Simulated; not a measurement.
# CdS: the cost of one run

Computed with an electronic-structure code (DFT PBE+D3(BJ), scalar-relativistic, plane waves, PAW, unless a step's input says otherwise).

## 1. The starting structure

It takes space group P3m1 (No. 156, trigonal). Conventional cell: a = 4.226 Å, b = 4.226 Å, c = 18.498 Å, α = 90.00°, β = 90.00°, γ = 120.00°. Cd (site symmetry 3m) is surrounded by 3 S at 2.49 Å. Around S (site symmetry 3m) lie 3 Cd at 2.49 Å.

Structure file:

```
CELL_PARAMETERS angstrom
4.22567 0.00000 0.00000
-2.11284 3.65954 0.00000
0.00000 0.00000 18.49800
ATOMIC_POSITIONS crystal
Cd 0.33333 0.66667 0.51346
S 0.66667 0.33333 0.48654
```

Free-standing sheet.

## 2. Relaxing the sheet and its cell in the plane

File input.yaml:

```yaml
crystal:
  lattice:
    - [4.22567012, 0.0, 0.0]
    - [-2.11283506, 3.65953768, 0.0]
    - [0.0, 0.0, 18.4979998264]
  atoms:
    - { symbol: Cd, position: [0.33333333, 0.66666667, 0.5134609101] }
    - { symbol: S, position: [0.66666667, 0.33333333, 0.4865390899] }
basis:
  ecutwfc: 420.0
  fft_grid_basis: typed
kpoints:
  mp_grid: { grid: [9, 9, 1] }
hamiltonian:
  xc: pbe
  dispersion: d3bj
  pseudopotentials: { kind: paw }
scf:
  occupations: { method: gaussian, width: 0.05 }
output:
  forces: true
  eigenvalues: true
  stress: true
efield:
  axis: 3
  dipole_correction: true
  ramp_width: 0.04
relax:
  adjacent_minimum: "off"
  f_tol: 0.02
  max_steps: 60
  cell: { fix: [c, alpha, beta], stress_tol: 0.05 }
```

Launch:

```bash
dft run input.yaml --threads 1 --pin off --max-ram 2211MiB --backend cpu --events-out ev --progress --plain --runs-dir out
```

**Question.** How long does this run take on 1 thread of Arm Neoverse N1, shared host, and how much memory does it need?

About 60 s, with a peak of 0.41 GiB.
